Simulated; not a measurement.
# SrFeO3: the cost of one run

Method: DFT PBE+U (U_eff = 4 eV on Fe 3d), scalar-relativistic, plane waves, PAW.

These runs use a low cutoff (300 eV) and a coarse mesh on purpose, to show what cheap settings give: their numbers aren't properties of the material.

## (1) The system as given

Symmetry: Pm-3m, No. 221, cubic system. The conventional cell has a = 3.829 Å, b = 3.829 Å, c = 3.829 Å, α = 90.00°, β = 90.00°, γ = 90.00°. Sr (site symmetry m-3m) has 12 O at 2.71 Å as nearest neighbours. Fe (site symmetry m-3m) has 6 O at 1.91 Å as nearest neighbours. O (site symmetry 4/mmm) is surrounded by 2 Fe at 1.91 Å and 4 Sr at 2.71 Å.

As a file:

```
CELL_PARAMETERS angstrom
3.82881 0.00000 0.00000
0.00000 3.82881 0.00000
0.00000 0.00000 3.82881
ATOMIC_POSITIONS crystal
Sr 0.00000 0.00000 0.00000
Fe 0.50000 0.50000 0.50000
O 0.00000 0.50000 0.50000
O 0.50000 0.00000 0.50000
O 0.50000 0.50000 0.00000
```

The moments start at Fe 4.00 μB.

## (2) First run, at the start cell

Contents of input.yaml:

```yaml
crystal:
  lattice:
    - [3.8288137933, 0.0, 0.0]
    - [0.0, 3.8288137933, 0.0]
    - [0.0, 0.0, 3.8288137933]
  atoms:
    - { symbol: Sr, position: [0.0, 0.0, 0.0] }
    - { symbol: Fe, position: [0.5, 0.5, 0.5], spin: 4.0 }
    - { symbol: O, position: [0.0, 0.5, 0.5] }
    - { symbol: O, position: [0.5, 0.0, 0.5] }
    - { symbol: O, position: [0.5, 0.5, 0.0] }
basis:
  ecutwfc: 300
  ecutrho_ratio: 4
kpoints:
  mp_grid: { grid: [4, 4, 4] }
hamiltonian:
  xc: pbe
  hubbard: { sites: [{ species: Fe, l: d, u_eff: 4.0 }] }
scf:
  occupations: { method: gaussian, width: 0.05 }
output:
  forces: true
  stress: true
  eigenvalues: true
  populations: true
  hubbard: { sites: [{ species: Fe, l: d }] }
magnetization:
  spin_polarized: true
```

Launch:

```console
$ dft run input.yaml --threads 2 --pin off --max-ram 5120MiB --backend cpu --events-out ev --progress --plain --runs-dir out
```

What time and memory should one allow on 2 threads of Intel Xeon Platinum 8488C (Sapphire Rapids), shared host?

About 1.8 s, with a peak of 0.38 GiB.
